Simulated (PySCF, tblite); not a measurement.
# C₇H₄ClF₃: changes of charge

What do calculations give for the changes of charge of C₇H₄ClF₃ (`FC(F)(F)c1ccc(Cl)cc1`)?

Computed with tblite 0.8.0 and PySCF 2.14.0 and routines of our own; the level stands in each step. Atoms count from 0.

## Step 1: The starting structure

15 atoms, charge 0, multiplicity 1; geometry from: start built from the parent or by distance geometry.

## Step 2: Geometry optimisation with GFN2-xTB

The job: settings as JSON, then the geometry in Å.

```
{"job": {"kind": "relax", "xc": "GFN2-xTB", "basis": "xTB"}, "charge": 0, "multiplicity": 1}
F     -2.685300    -1.154600    -0.747200
C     -2.221500    -0.170200     0.078100
F     -2.694900     1.054300    -0.125100
F     -2.565000    -0.589500     1.367000
C     -0.717200    -0.074700     0.033600
C     -0.149300     1.154000     0.279600
C      1.241800     1.265300     0.205700
C      2.018700     0.166900    -0.107900
Cl     3.757100     0.371800    -0.182100
C      1.404200    -1.063600    -0.370500
C      0.033000    -1.181100    -0.314600
H     -0.723800     2.026200     0.548400
H      1.692400     2.224100     0.441400
H      2.043700    -1.894400    -0.636700
H     -0.442800    -2.118700    -0.513400
```

Command:

```
$ OMP_NUM_THREADS=1 python redox_run.py task.json out
```

One launch serves the whole session: the jobs run in the order shown.

The log of the run:

```text
step      E/eV     max force
  0    -973.37168    1.973
  1    -973.51473    1.236
  2    -973.60304    0.768
  3    -973.63182    0.486
  4    -973.64820    0.278
  5    -973.65405    0.258
  6    -973.66148    0.170
  7    -973.66410    0.126
  8    -973.66565    0.092
  9    -973.66685    0.089
 10    -973.66780    0.077
 11    -973.66823    0.048
 12    -973.66843    0.039
 13    -973.66862    0.045
 14    -973.66887    0.049
 15    -973.66911    0.048
 16    -973.66927    0.028
 17    -973.66940    0.030
 18    -973.66954    0.033
 19    -973.66967    0.030
 20    -973.66977    0.025
 21    -973.66984    0.020
 22    -973.66990    0.020
 23    -973.66993    0.014
 24    -973.66995    0.011
 25    -973.66996    0.010
```

Step by step:

```tsv
step	energy from step 0 (eV)	largest force (eV/Å)
0	0.0000	1.9731
1	-0.1431	1.2357
2	-0.2314	0.7676
3	-0.2601	0.4856
4	-0.2765	0.2783
5	-0.2824	0.2578
6	-0.2898	0.1700
7	-0.2924	0.1261
8	-0.2940	0.0921
9	-0.2952	0.0893
10	-0.2961	0.0771
11	-0.2966	0.0475
12	-0.2967	0.0388
13	-0.2969	0.0445
14	-0.2972	0.0491
15	-0.2974	0.0477
16	-0.2976	0.0283
17	-0.2977	0.0298
18	-0.2979	0.0335
19	-0.2980	0.0298
20	-0.2981	0.0246
21	-0.2982	0.0205
22	-0.2982	0.0200
23	-0.2983	0.0136
24	-0.2983	0.0114
25	-0.2983	0.0103
```

Distances of close pairs at the start and the end, largest changes first:

```tsv
bond	before (Å)	after (Å)	change (Å)
C1–F3	1.398	1.348	-0.050
C7–Cl8	1.752	1.722	-0.030
F0–C1	1.366	1.341	-0.024
C5–C6	1.398	1.382	-0.015
C4–C5	1.376	1.389	+0.013
C1–F2	1.328	1.341	+0.013
C7–C9	1.400	1.388	-0.012
C10–H14	1.070	1.079	+0.009
```

The next job starts from the end point, and lists it.

## Step 3: Harmonic vibrations with GFN2-xTB

The job: settings as JSON, then the geometry in Å.

```
{"job": {"kind": "ir", "xc": "GFN2-xTB", "basis": "xTB"}, "charge": 0, "multiplicity": 1}
F     -2.700270    -1.101005    -0.738592
C     -2.206713    -0.189321     0.112744
F     -2.850841     0.959263    -0.140726
F     -2.600155    -0.575569     1.343085
C     -0.713086    -0.054111     0.017006
C     -0.110986     1.167228     0.290929
C      1.264655     1.284202     0.226399
C      2.029955     0.175809    -0.108216
Cl     3.743723     0.319476    -0.192605
C      1.432722    -1.048435    -0.374750
C      0.056957    -1.163169    -0.310211
H     -0.716652     2.022773     0.546492
H      1.741289     2.228737     0.433598
H      2.040510    -1.901617    -0.629812
H     -0.419938    -2.108281    -0.519163
```

The log of the run:

```text
mode    cm-1     km/mol
  1       8.5      0.11
  2      71.9      2.10
  3     145.2      2.89
  4     193.5      0.35
  5     261.1      6.72
  6     275.5      0.19
  7     363.2      2.68
  8     370.6      0.72
  9     378.1      3.20
 10     451.7      0.71
 11     479.1     15.84
 12     520.3      2.51
 13     547.8     13.26
 14     600.4      0.15
 15     650.4     13.84
 16     682.3      2.42
 17     764.4      3.47
 18     816.4     40.07
 19     869.0      0.02
 20     911.6      0.23
 21     922.2      0.03
 22     977.6    100.93
 23    1031.6    305.64
 24    1068.8    237.59
 25    1072.1    132.03
 26    1107.9      1.37
 27    1136.1      0.83
 28    1190.5      4.04
 29    1253.7    219.86
 30    1258.3      0.43
 31    1322.6      0.29
 32    1400.7      8.65
 33    1456.4      7.25
 34    1578.3      3.47
 35    1583.0     74.20
 36    3101.7      3.12
 37    3103.0      5.11
 38    3113.6      2.28
 39    3114.7      5.05
ZPE 240.173  H(298)-E 267.860  G(298)-E 146.120 kJ/mol  S 408.32 J/(mol K)
```

The strongest bands and the atoms that carry them (share of the mass-weighted mode):

```tsv
cm⁻¹	km/mol	atoms
479	15.8	Cl8 29 %
816	40.1	H12 19 %, H13 19 %, H11 14 %, H14 14 %
978	100.9	C6 15 %, C9 15 %, C10 13 %, C5 13 %
1032	305.6	C1 72 %, F3 18 %
1069	237.6	C1 70 %, F0 14 %
1072	132.0	C1 30 %, F2 10 %
1254	219.9	C1 36 %, C4 31 %
1583	74.2	C5 25 %, C10 23 %, C9 19 %, C6 17 %
```

## Step 4: Geometry optimisation at PBE0-D3(BJ)/def2-SVP

The job, as its differences from that of step 3:

```diff
@@ -1,2 +1,2 @@
-{"job": {"kind": "ir", "xc": "GFN2-xTB", "basis": "xTB"}, "charge": 0, "multiplicity": 1}
+{"job": {"xc": "PBE0", "basis": "def2-SVP", "d3": "d3bj", "grid": 1, "kind": "geom"}, "charge": 0, "multiplicity": 1}
 F     -2.700270    -1.101005    -0.738592
```

The log of the run:

```text
step   0  E = -1027.59955323  max force = 0.015723
step   1  E = -1027.60053120  max force = 0.006882
step   2  E = -1027.60060535  max force = 0.002643
step   3  E = -1027.60063475  max force = 0.000829
step   4  E = -1027.60063715  max force = 0.000672
step   5  E = -1027.60064487  max force = 0.000355
optimisation converged
```

Run time: 94 s. Hardware: 1 thread of Intel Xeon Platinum 8375C at 2.90GHz, shared host; peak memory 0.8 GiB.

The steps of the relaxation:

```tsv
step	energy from step 0 (eV)	largest force component (eV/Å)
0	0.0000	0.8085
1	-0.0266	0.3539
2	-0.0286	0.1359
3	-0.0294	0.0426
4	-0.0295	0.0346
5	-0.0297	0.0183
```

Close pairs (by a distance rule), those that changed most:

```tsv
bond	before (Å)	after (Å)	change (Å)
C10–H14	1.079	1.092	+0.013
C6–H12	1.078	1.091	+0.013
C9–H13	1.078	1.091	+0.013
C5–H11	1.079	1.091	+0.012
C1–F3	1.348	1.338	-0.010
C5–C6	1.382	1.392	+0.010
C7–C9	1.388	1.396	+0.008
C9–C10	1.382	1.390	+0.008
```

The final coordinates are the input of the step that follows.

```tsv
at the end point	value
point group (found at 0.08 Å tolerance)	C1
rotational constants (GHz, main isotopes)	2.852, 0.446, 0.413
dipole moment (D)	1.15
```

## Step 5: Harmonic vibrations (C₇H₄ClF₃): PBE0-D3(BJ)/def2-SVP

The job: settings as JSON, then the geometry in Å.

```
{"job": {"xc": "PBE0", "basis": "def2-SVP", "d3": "d3bj", "grid": 2, "kind": "hessian"}, "charge": 0, "multiplicity": 1}
F     -2.691018    -0.953415    -0.913665
C     -2.219811    -0.217837     0.098774
F     -2.853913     0.956986     0.076078
F     -2.575635    -0.839990     1.229049
C     -0.728284    -0.053784     0.010454
C     -0.130767     1.172540     0.297696
C      1.254033     1.302384     0.251518
C      2.034331     0.196545    -0.082118
Cl     3.754613     0.352986    -0.141070
C      1.445892    -1.035056    -0.373225
C      0.062191    -1.154606    -0.326403
H     -0.750883     2.033243     0.553538
H      1.734125     2.256961     0.471188
H      2.074437    -1.886846    -0.636605
H     -0.407454    -2.112298    -0.560144
```

The log of the run:

```text
coarse grid: 14968 points
cycle   1  E = -1027.3281342282  dE =  1.939e+00  |g| = 9.031e-01  |ddm| = 4.865e+00
cycle   2  E = -1027.1988489017  dE =  1.293e-01  |g| = 1.288e+00  |ddm| = 1.729e+00
cycle   3  E = -1027.4760248838  dE = -2.772e-01  |g| = 6.455e-02  |ddm| = 1.041e+00
cycle   4  E = -1027.4765413753  dE = -5.165e-04  |g| = 4.391e-02  |ddm| = 1.196e-01
cycle   5  E = -1027.4769854687  dE = -4.441e-04  |g| = 1.332e-02  |ddm| = 5.899e-02
cycle   6  E = -1027.4770319839  dE = -4.652e-05  |g| = 3.989e-03  |ddm| = 2.026e-02
cycle   7  E = -1027.4770360353  dE = -4.051e-06  |g| = 8.499e-04  |ddm| = 5.551e-03
final grid: 146504 points
cycle   8  E = -1027.6006962627  dE = -3.504e-05  |g| = 7.348e-03  |ddm| = 4.275e-02
cycle   9  E = -1027.6006894395  dE =  6.823e-06  |g| = 9.504e-03  |ddm| = 2.023e-02
cycle  10  E = -1027.6007092348  dE = -1.980e-05  |g| = 7.756e-04  |ddm| = 1.139e-02
cycle  11  E = -1027.6007093563  dE = -1.215e-07  |g| = 2.601e-04  |ddm| = 1.065e-03
cycle  12  E = -1027.6007093711  dE = -1.481e-08  |g| = 1.032e-04  |ddm| = 3.915e-04
cycle  13  E = -1027.6007093737  dE = -2.597e-09  |g| = 3.504e-05  |ddm| = 1.546e-04
cycle  14  E = -1027.6007093740  dE = -2.988e-10  |g| = 7.304e-06  |ddm| = 4.617e-05
cycle  15  E = -1027.6007093740  dE = -1.091e-11  |g| = 9.089e-07  |ddm| = 1.014e-05
converged SCF energy = -1027.6007093740

mode    cm-1
  1      13.0
  2      80.0
  3     161.4
  4     212.7
  5     279.4
  6     305.5
  7     392.5
  8     417.0
  9     421.4
 10     510.1
 11     519.6
 12     593.5
 13     606.5
 14     641.8
 15     728.7
 16     750.6
 17     811.9
 18     847.7
 19     859.0
 20     983.0
 21     999.5
 22    1027.9
 23    1109.0
 24    1120.7
 25    1135.2
 26    1187.4
 27    1229.1
 28    1248.7
 29    1302.2
 30    1371.6
 31    1394.4
 32    1451.7
 33    1545.2
 34    1664.7
 35    1695.0
 36    3226.0
 37    3232.4
 38    3242.4
 39    3245.2
ZPE 254.586  H(298)-E 280.682  G(298)-E 162.184 kJ/mol  S 397.44 J/(mol K)
```

It took 14 min on 1 thread of Intel Xeon Platinum 8375C at 2.90GHz, shared host; peak memory 2.9 GiB.

Zero-point energy 254.59 kJ/mol (xTB gave 240.17).

## Step 6: Single point (C7H4ClF3): wB97X-D3(BJ)/ma-def2-SVP

Geometry: PBE0-D3(BJ)/def2-SVP.

The job, as its differences from that of step 5:

```diff
@@ -1,2 +1,2 @@
-{"job": {"xc": "PBE0", "basis": "def2-SVP", "d3": "d3bj", "grid": 2, "kind": "hessian"}, "charge": 0, "multiplicity": 1}
+{"job": {"kind": "sp", "xc": "wB97X", "basis": "ma-def2-SVP", "d3": "d3bj", "grid": 2}, "charge": 0, "multiplicity": 1}
 F     -2.691018    -0.953415    -0.913665
```

The log of the run:

```text
coarse grid: 14968 points
cycle   1  E = -1028.1932440403  dE =  2.465e+00  |g| = 9.510e-01  |ddm| = 1.105e+01
cycle   2  E = -1028.2270668349  dE = -3.382e-02  |g| = 9.704e-01  |ddm| = 5.115e+00
cycle   3  E = -1028.3797199979  dE = -1.527e-01  |g| = 6.797e-02  |ddm| = 2.571e+00
cycle   4  E = -1028.3806786399  dE = -9.586e-04  |g| = 2.845e-02  |ddm| = 3.547e-01
cycle   5  E = -1028.3808678449  dE = -1.892e-04  |g| = 8.599e-03  |ddm| = 1.270e-01
cycle   6  E = -1028.3808864459  dE = -1.860e-05  |g| = 2.495e-03  |ddm| = 4.612e-02
cycle   7  E = -1028.3808888683  dE = -2.422e-06  |g| = 6.743e-04  |ddm| = 1.611e-02
final grid: 146504 points
cycle   8  E = -1028.5056779612  dE = -3.065e-05  |g| = 4.658e-03  |ddm| = 1.751e-01
cycle   9  E = -1028.5056790073  dE = -1.046e-06  |g| = 4.118e-03  |ddm| = 2.014e-02
cycle  10  E = -1028.5056815219  dE = -2.515e-06  |g| = 4.467e-04  |ddm| = 7.265e-03
cycle  11  E = -1028.5056815594  dE = -3.753e-08  |g| = 1.201e-04  |ddm| = 1.728e-03
cycle  12  E = -1028.5056815630  dE = -3.563e-09  |g| = 4.864e-05  |ddm| = 6.589e-04
converged SCF energy = -1028.5056815630
```

It took 21 s on 1 thread of Intel Xeon Platinum 8375C at 2.90GHz, shared host; peak memory 1.1 GiB.

## Step 7: Single point (C₇H₄ClF₃+ (doublet)): wB97X-D3(BJ)/ma-def2-SVP

Geometry: PBE0-D3(BJ)/def2-SVP, that of another charge or spin state.

The job, as its differences from that of step 6:

```diff
@@ -1,2 +1,2 @@
-{"job": {"kind": "sp", "xc": "wB97X", "basis": "ma-def2-SVP", "d3": "d3bj", "grid": 2}, "charge": 0, "multiplicity": 1}
+{"job": {"kind": "sp", "xc": "wB97X", "basis": "ma-def2-SVP", "d3": "d3bj", "grid": 2}, "charge": 1, "multiplicity": 2}
 F     -2.691018    -0.953415    -0.913665
```

The log of the run:

```text
final grid: 146504 points
cycle   1  E = -1028.1448453407  dE = -2.668e-09  |g| = 2.094e-05  |ddm| = 1.034e-04
converged SCF energy = -1028.1448453407
```

Wall time 2 min (1 thread of Intel Xeon Platinum 8375C at 2.90GHz, shared host); peak memory 1.4 GiB.

## Step 8: Relaxing the molecule with GFN2-xTB

This step treats C7H4ClF3+ (doublet), labelled `FC(F)(F)[C]1C=CC(=[Cl+])C=C1` (the label fixes atoms and charge, not where charge and spin sit).

The job: settings as JSON, then the geometry in Å.

```
{"job": {"kind": "relax", "xc": "GFN2-xTB", "basis": "xTB"}, "charge": 1, "multiplicity": 2}
F     -2.674800    -0.959500    -0.918900
C     -2.230500    -0.209200     0.075800
F     -2.836500     0.949400     0.079300
F     -2.578100    -0.825400     1.208400
C     -0.731500    -0.057600     0.021800
C     -0.141800     1.170800     0.288900
C      1.254500     1.308200     0.240500
C      2.045800     0.205600    -0.077100
Cl     3.763600     0.346100    -0.142300
C      1.436500    -1.037700    -0.367900
C      0.055300    -1.158600    -0.333300
H     -0.759300     2.026500     0.553400
H      1.723000     2.259300     0.487800
H      2.081900    -1.888800    -0.645500
H     -0.414900    -2.095400    -0.559600
```

The log of the run:

```text
step      E/eV     max force
  0    -959.12698    1.512
  1    -959.20260    0.595
  2    -959.21827    0.297
  3    -959.22464    0.159
  4    -959.22694    0.113
  5    -959.22905    0.107
  6    -959.22990    0.079
  7    -959.23039    0.060
  8    -959.23075    0.043
  9    -959.23105    0.041
 10    -959.23124    0.038
 11    -959.23135    0.029
 12    -959.23145    0.028
 13    -959.23155    0.024
 14    -959.23163    0.022
 15    -959.23171    0.020
 16    -959.23178    0.025
 17    -959.23184    0.021
 18    -959.23188    0.013
 19    -959.23190    0.009
```

Along the way:

```tsv
step	energy from step 0 (eV)	largest force (eV/Å)
0	0.0000	1.5115
1	-0.0756	0.5954
2	-0.0913	0.2973
3	-0.0977	0.1594
4	-0.1000	0.1127
5	-0.1021	0.1067
6	-0.1029	0.0789
7	-0.1034	0.0600
8	-0.1038	0.0431
9	-0.1041	0.0411
10	-0.1043	0.0384
11	-0.1044	0.0293
12	-0.1045	0.0283
13	-0.1046	0.0236
14	-0.1046	0.0218
15	-0.1047	0.0200
16	-0.1048	0.0253
17	-0.1049	0.0212
18	-0.1049	0.0126
19	-0.1049	0.0090
```

Distances of close pairs at the start and the end, largest changes first:

```tsv
bond	before (Å)	after (Å)	change (Å)
C7–Cl8	1.725	1.678	-0.047
C5–C6	1.404	1.374	-0.030
C6–C7	1.394	1.420	+0.027
C9–H13	1.104	1.080	-0.023
C1–F2	1.308	1.326	+0.019
C4–C5	1.389	1.405	+0.017
C1–C4	1.508	1.523	+0.016
C9–C10	1.387	1.373	-0.014
```

The end geometry stands in the next job.

## Step 9: Harmonic vibrations with GFN2-xTB

The job: settings as JSON, then the geometry in Å.

```
{"job": {"kind": "ir", "xc": "GFN2-xTB", "basis": "xTB"}, "charge": 1, "multiplicity": 2}
F     -2.678241    -0.953657    -0.930581
C     -2.224933    -0.211943     0.075762
F     -2.856431     0.954199     0.056514
F     -2.538277    -0.835359     1.218261
C     -0.711925    -0.048477     0.005939
C     -0.121552     1.190379     0.307648
C      1.245082     1.319703     0.258600
C      2.045814     0.198015    -0.085451
Cl     3.716527     0.349289    -0.133996
C      1.438114    -1.050978    -0.380830
C      0.071097    -1.168502    -0.328521
H     -0.748340     2.033598     0.564947
H      1.714960     2.267127     0.479126
H      2.052894    -1.899518    -0.643775
H     -0.411759    -2.110086    -0.552403
```

The log of the run:

```text
mode    cm-1     km/mol
  1       9.5      0.11
  2      56.8      2.33
  3     129.4      5.36
  4     142.1      4.17
  5     190.3     15.81
  6     257.9      9.35
  7     278.0      0.20
  8     325.5      0.06
  9     373.4      4.70
 10     439.5      2.13
 11     485.7     12.39
 12     511.6     25.37
 13     519.1      3.73
 14     568.0      1.12
 15     655.9     31.49
 16     697.8      0.86
 17     727.2      0.03
 18     764.8      7.96
 19     833.7     63.13
 20     919.6      0.21
 21     922.2      0.83
 22     967.2     15.74
 23    1022.6    141.99
 24    1040.5    168.77
 25    1064.9    110.74
 26    1104.0    197.54
 27    1127.9     47.73
 28    1173.3     22.36
 29    1208.3      8.39
 30    1213.4    134.47
 31    1302.2      0.21
 32    1361.6     31.43
 33    1377.2     28.22
 34    1420.8     33.10
 35    1556.9      8.12
 36    3078.9     12.45
 37    3079.9     17.66
 38    3092.0     67.66
 39    3093.6      0.81
ZPE 233.829  H(298)-E 262.899  G(298)-E 136.474 kJ/mol  S 424.03 J/(mol K)
```

The strongest bands and the atoms that carry them (share of the mass-weighted mode):

```tsv
cm⁻¹	km/mol	atoms
834	63.1	H12 19 %, H13 18 %, H14 12 %, H11 12 %
1023	142.0	C1 54 %, F3 25 %
1040	168.8	C1 26 %, C7 24 %
1065	110.7	C7 34 %, C1 21 %
1104	197.5	C1 43 %, F2 10 %
1128	47.7	C1 28 %, H14 17 %, H13 12 %, H12 11 %
1213	134.5	C4 30 %, C1 27 %, H12 18 %
3092	67.7	H13 39 %, H12 37 %
```

## Step 10: Relaxing the molecule at PBE0-D3(BJ)/def2-SVP

This step treats C7H4ClF3+ (doublet), labelled `FC(F)(F)[C]1C=CC(=[Cl+])C=C1` (the label fixes atoms and charge, not where charge and spin sit).

The job, as its differences from that of step 9:

```diff
@@ -1,2 +1,2 @@
-{"job": {"kind": "ir", "xc": "GFN2-xTB", "basis": "xTB"}, "charge": 1, "multiplicity": 2}
+{"job": {"xc": "PBE0", "basis": "def2-SVP", "d3": "d3bj", "grid": 1, "kind": "geom"}, "charge": 1, "multiplicity": 2}
 F     -2.678241    -0.953657    -0.930581
```

The log of the run:

```text
step   0  E = -1027.25824797  max force = 0.018488
step   1  E = -1027.25963872  max force = 0.010288
step   2  E = -1027.25993927  max force = 0.005200
step   3  E = -1027.26002970  max force = 0.001849
step   4  E = -1027.26004497  max force = 0.001475
step   5  E = -1027.26008698  max force = 0.000790
step   6  E = -1027.26009708  max force = 0.000872
step   7  E = -1027.26011577  max force = 0.000911
step   8  E = -1027.26013062  max force = 0.000497
step   9  E = -1027.26013265  max force = 0.000305
optimisation converged
```

Wall time 4.4 min (1 thread of Intel Xeon Platinum 8375C at 2.90GHz, shared host); peak memory 0.81 GiB.

Relaxation path:

```tsv
step	energy from step 0 (eV)	largest force component (eV/Å)
0	0.0000	0.9507
1	-0.0378	0.5290
2	-0.0460	0.2674
3	-0.0485	0.0951
4	-0.0489	0.0758
5	-0.0500	0.0406
6	-0.0503	0.0448
7	-0.0508	0.0468
8	-0.0512	0.0256
9	-0.0513	0.0157
```

Close pairs (by a distance rule), those that changed most:

```tsv
bond	before (Å)	after (Å)	change (Å)
C4–C10	1.407	1.423	+0.017
C1–F3	1.339	1.325	-0.014
C6–H12	1.080	1.092	+0.012
C9–H13	1.080	1.092	+0.012
C10–H14	1.082	1.093	+0.011
C7–Cl8	1.678	1.667	-0.011
C6–C7	1.420	1.431	+0.011
C5–H11	1.082	1.092	+0.010
```

The next job starts from the end point, and lists it.

```tsv
at the end point	value
rotational constants (GHz, main isotopes)	2.781, 0.458, 0.422
⟨S²⟩	0.766
```

## Step 11: Harmonic vibrations (C7H4ClF3+ (doublet), FC(F)(F)[C]1C=CC(=[Cl+])C=C1): PBE0-D3(BJ)/def2-SVP

The job: settings as JSON, then the geometry in Å.

```
{"job": {"xc": "PBE0", "basis": "def2-SVP", "d3": "d3bj", "grid": 2, "kind": "hessian"}, "charge": 1, "multiplicity": 2}
F     -2.587542    -0.716679    -1.215678
C     -2.225692    -0.286914    -0.016634
F     -2.874038     0.828596     0.261657
F     -2.531983    -1.208761     0.884101
C     -0.718692    -0.069078    -0.004168
C     -0.180106     1.195812     0.329015
C      1.181509     1.369545     0.335327
C      2.021571     0.259075     0.003241
Cl     3.675460     0.468461     0.009638
C      1.478411    -1.018385    -0.332575
C      0.117550    -1.172738    -0.334283
H     -0.851778     2.020498     0.575897
H      1.637974     2.329771     0.585652
H      2.152615    -1.840930    -0.580267
H     -0.331953    -2.135909    -0.588182
```

The log of the run:

```text
coarse grid: 14968 points
cycle   1  E = -1026.9676724854  dE =  2.321e+00  |g| = 6.639e-01  |ddm| = 3.404e+00
cycle   2  E = -1026.7737004572  dE =  1.940e-01  |g| = 1.015e+00  |ddm| = 1.447e+00
cycle   3  E = -1027.1354991540  dE = -3.618e-01  |g| = 6.136e-02  |ddm| = 8.974e-01
cycle   4  E = -1027.1364035809  dE = -9.044e-04  |g| = 4.453e-02  |ddm| = 1.289e-01
cycle   5  E = -1027.1375317141  dE = -1.128e-03  |g| = 1.138e-02  |ddm| = 7.088e-02
cycle   6  E = -1027.1376037508  dE = -7.204e-05  |g| = 5.840e-03  |ddm| = 1.706e-02
cycle   7  E = -1027.1376280373  dE = -2.429e-05  |g| = 2.641e-03  |ddm| = 8.973e-03
cycle   8  E = -1027.1376380037  dE = -9.966e-06  |g| = 1.253e-03  |ddm| = 6.351e-03
final grid: 146504 points
cycle   9  E = -1027.2600600614  dE = -3.683e-05  |g| = 4.667e-03  |ddm| = 2.952e-02
cycle  10  E = -1027.2600537659  dE =  6.296e-06  |g| = 6.246e-03  |ddm| = 1.208e-02
cycle  11  E = -1027.2600706941  dE = -1.693e-05  |g| = 9.776e-04  |ddm| = 7.288e-03
cycle  12  E = -1027.2600712602  dE = -5.661e-07  |g| = 4.273e-04  |ddm| = 1.560e-03
cycle  13  E = -1027.2600714174  dE = -1.571e-07  |g| = 1.928e-04  |ddm| = 6.293e-04
cycle  14  E = -1027.2600715139  dE = -9.654e-08  |g| = 1.396e-04  |ddm| = 6.533e-04
cycle  15  E = -1027.2600715562  dE = -4.230e-08  |g| = 6.187e-05  |ddm| = 5.101e-04
cycle  16  E = -1027.2600715644  dE = -8.169e-09  |g| = 1.886e-05  |ddm| = 2.583e-04
cycle  17  E = -1027.2600715652  dE = -8.124e-10  |g| = 9.951e-06  |ddm| = 6.941e-05
cycle  18  E = -1027.2600715655  dE = -2.701e-10  |g| = 6.853e-06  |ddm| = 3.122e-05
cycle  19  E = -1027.2600715657  dE = -2.583e-10  |g| = 3.658e-06  |ddm| = 4.345e-05
cycle  20  E = -1027.2600715658  dE = -9.322e-11  |g| = 2.443e-06  |ddm| = 2.844e-05
converged SCF energy = -1027.2600715658

mode    cm-1
  1       8.6
  2      64.4
  3     159.7
  4     178.4
  5     272.2
  6     302.4
  7     321.9
  8     360.1
  9     413.8
 10     508.0
 11     526.8
 12     560.8
 13     581.6
 14     594.2
 15     736.9
 16     749.4
 17     803.5
 18     812.3
 19     869.5
 20    1001.2
 21    1011.8
 22    1020.5
 23    1094.5
 24    1135.4
 25    1151.0
 26    1209.8
 27    1249.6
 28    1262.3
 29    1301.7
 30    1350.5
 31    1383.0
 32    1434.2
 33    1481.1
 34    1525.5
 35    1691.5
 36    3234.0
 37    3238.8
 38    3246.6
 39    3250.3
ZPE 251.801  H(298)-E 278.712  G(298)-E 156.442 kJ/mol  S 410.10 J/(mol K)
```

Wall time 30 min (1 thread of Intel Xeon Platinum 8375C at 2.90GHz, shared host); peak memory 2.9 GiB.

Zero-point energy 251.80 kJ/mol (xTB gave 233.83).

(Part 1 of 2 ends here.)
